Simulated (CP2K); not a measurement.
# C2H6FNSi (SMILES C=C(F)[SiH2]N): GFN2-xTB

Aim: the energy change on altering one bond length of C2H6FNSi at GFN2-xTB, from 2 runs. 

Program for the calculation: CP2K 2026.2.

6 further runs of the same task are left out: 1 that didn't finish, 5 set aside as unsound or not needed.

## 1. The molecule

The species is C2H6FNSi (11 atoms), meant as a singlet with charge 0. SMILES: `C=C(F)[SiH2]N`. The shape is that of a GFN2-xTB optimisation. This is one conformer, not always the lowest.

Bond lengths: C1–C2 1.322 Å, C2–F3 1.366 Å, C2–Si4 1.909 Å, Si4–N5 1.721 Å, C1–H6 1.074 Å, C1–H7 1.078 Å, Si4–H8 1.460 Å, Si4–H9 1.460 Å, N5–H10 1.008 Å, N5–H11 1.007 Å. Some angles: C1–C2–F3 117.5°, C1–C2–Si4 129.1°, F3–C2–Si4 113.3°, C2–Si4–N5 114.1°, C2–C1–H6 119.9°, C2–C1–H7 122.5°, C2–Si4–H8 107.7°, C2–Si4–H9 106.8°, N5–Si4–H8 105.9°, N5–Si4–H9 106.7°.

## 2. A single-point energy at GFN2-xTB

molecule.xyz

```xyz
11

C      1.258510     1.288560     1.010920
C      0.876720     0.116890     0.532700
F      1.852250    -0.795030     0.243160
Si    -0.882940    -0.506290     0.135180
N     -1.159650    -0.809280    -1.535890
H      0.523520     2.033840     1.251160
H      2.294160     1.535980     1.180490
H     -1.062500    -1.789600     0.808810
H     -1.804830     0.556370     0.526540
H     -0.704520    -1.595840    -1.972750
H     -1.190710    -0.035600    -2.180310
```

run.inp

```
&GLOBAL
  PROJECT run
  RUN_TYPE ENERGY
  PRINT_LEVEL MEDIUM
&END GLOBAL

&FORCE_EVAL
  METHOD Quickstep
  &DFT
    &QS
      METHOD XTB
      EPS_DEFAULT 1.0E-10
      &XTB
        GFN_TYPE TBLITE
        &TBLITE
          METHOD GFN2
        &END TBLITE
        CHECK_ATOMIC_CHARGES F
      &END XTB
    &END QS
    &POISSON
      PERIODIC NONE
      POISSON_SOLVER ANALYTIC
    &END POISSON
    &SCF
      SCF_GUESS ATOMIC
      EPS_SCF 1.0E-06
      MAX_SCF 150
      ADDED_MOS 4
      &DIAGONALIZATION
        ALGORITHM STANDARD
      &END DIAGONALIZATION
      &MIXING
        METHOD DIRECT_P_MIXING
        ALPHA 0.4
      &END MIXING
      &SMEAR ON
        METHOD FERMI_DIRAC
        ELECTRONIC_TEMPERATURE [K] 300
      &END SMEAR
    &END SCF
    &PRINT
      &MOMENTS
        PERIODIC F
        REFERENCE COM
        MAX_MOMENT 1
      &END MOMENTS
      &MO ON
        ENERGIES T
        OCCUPATION_NUMBERS T
        NDIGITS 6
        &EACH
          QS_SCF 0
        &END EACH
        ADD_LAST NUMERIC
      &END MO
      &HIRSHFELD OFF
      &END HIRSHFELD
    &END PRINT
  &END DFT
  &SUBSYS
    &CELL
      ABC 16.1 15.8 15.4
      PERIODIC NONE
    &END CELL
    &TOPOLOGY
      COORD_FILE_NAME molecule.xyz
      COORD_FILE_FORMAT XYZ
      &CENTER_COORDINATES
      &END CENTER_COORDINATES
    &END TOPOLOGY
  &END SUBSYS
&END FORCE_EVAL
```

Started as:

```
$ OMP_NUM_THREADS=1 cp2k.psmp run.inp > run.out
```

Standard output:

```text
CP2K| version string:                                       CP2K version 2026.2
[...]
 GLOBAL| Method name                                                        CP2K
[...]
 GLOBAL| Run type                                                         ENERGY
[...]
                             - Atoms:                                         11
[...]
                             - Spherical basis functions:                     31
[...]
 Number of electrons:                                                         30
[...]
  *** SCF run converged in    19 steps ***
[...]
  Fermi energy:                                                -0.26304570547279
[...]
 TB_DIPOLE| Moment [Debye]         -2.02211841       0.67345810      -0.60084266
 TB_DIPOLE| Derivative [a.u.]       0.00000000       0.00000000       0.00000000
[...]
 ENERGY| Total FORCE_EVAL ( QS ) energy [hartree]            -16.698865131180320
[...]
```

It took 0.42 s on 1 thread of Arm Neoverse N1, shared host; peak memory 0.14 GiB.

## 3. The distorted shape at the same level

molecule.xyz

```xyz
11

C      0.985422     1.760513     1.273045
C      0.603632     0.588843     0.794825
F      1.579162    -0.323077     0.505285
Si    -1.156028    -0.034337     0.397305
N     -1.432738    -0.337327    -1.273765
H      0.250432     2.505793     1.513285
H      2.021072     2.007933     1.442615
H     -1.335588    -1.317647     1.070935
H     -2.077918     1.028323     0.788665
H     -0.704520    -1.595840    -1.972750
H     -1.463798     0.436353    -1.918185
```

qs.inp

```
&force_eval
 method QS
 &dft
  ! Quickstep
  &qs
   method XTB
   eps_default 1.0E-10
   &xtb
    gfn_type TBLITE
    &tblite
     method GFN2
    &end
    check_atomic_charges F
   &end
  &end
  &poisson
   periodic NONE
   poisson_solver ANALYTIC
  &end
  &scf
   scf_guess ATOMIC
   eps_scf 1.0E-06
   max_scf 150
   added_mos 4
   &diagonalization
    algorithm STANDARD
   &end
   &mixing
    method DIRECT_P_MIXING
    alpha 0.4
   &end
   &smear ON
    method FERMI_DIRAC
    electronic_temperature [K] 300
   &end
  &end
  &print
   &moments
    periodic F
    reference COM
    max_moment 1
   &end
   &mo ON
    energies T
    occupation_numbers T
    ndigits 6
    &each
     qs_scf 0
    &end
    add_last NUMERIC
   &end
   &hirshfeld OFF
   &end
  &end
 &end
 ! structure
 &subsys
  ! box in angstrom
  &cell
   abc 16.1 16.1 15.5
   periodic NONE
  &end
  &topology
   coord_file_name molecule.xyz
   coord_file_format XYZ
   &center_coordinates
   &end
  &end
 &end
&end
&global
 project_name qs
 run_type ENERGY
 print_level MEDIUM
&end
```

Started as:

```
$ OMP_NUM_THREADS=1 cp2k.psmp qs.inp > qs.out
```

Standard output:

```text
CP2K| version string:                                       CP2K version 2026.2
[...]
 GLOBAL| Method name                                                        CP2K
[...]
 GLOBAL| Run type                                                         ENERGY
[...]
                             - Atoms:                                         11
[...]
                             - Spherical basis functions:                     31
[...]
 Number of electrons:                                                         30
[...]
  *** SCF run converged in    20 steps ***
[...]
  Fermi energy:                                                -0.32247156938112
[...]
 TB_DIPOLE| Moment [Debye]         -2.15056210       0.56841922      -0.89121580
 TB_DIPOLE| Derivative [a.u.]       0.00000000       0.00000000       0.00000000
[...]
 ENERGY| Total FORCE_EVAL ( QS ) energy [hartree]            -16.610720826238150
[...]
```

Wall time 0.42 s (1 thread of Arm Neoverse N1, shared host); peak memory 0.14 GiB.

## 4. Outcome

Level: GFN2-xTB.

| quantity | value |
| --- | --- |
| first shape: total energy | -16.69887 Eh |
| first shape: dipole moment (from atomic charges alone) | 2.21 D |
| first shape: HOMO energy | -10.54 eV |
| first shape: LUMO energy | -6.26 eV |
| first shape: HOMO–LUMO gap | 4.28 eV |
| distorted shape: total energy | -16.61072 Eh |
| distorted shape: dipole moment (from atomic charges alone) | 2.40 D |
| distorted shape: HOMO energy | -10.44 eV |
| distorted shape: LUMO energy | -7.88 eV |
| distorted shape: HOMO–LUMO gap | 2.56 eV |
| energy change with the N5–H10 bond stretched from 1.008 to 1.613 Å | 2.399 eV |

One bond (distorted shape) is far stretched, which a spin-restricted single reference describes badly. With the N5–H10 bond stretched from 1.008 to 1.613 Å the energy rises by 2.40 eV (231 kJ/mol). A restricted reference can't describe the breaking bond well at this length. The dipole (first shape) comes from point charges on the atoms alone, without atomic dipoles, so it is partial. The dipole (distorted shape) comes from point charges on the atoms alone, without atomic dipoles, so it is partial.
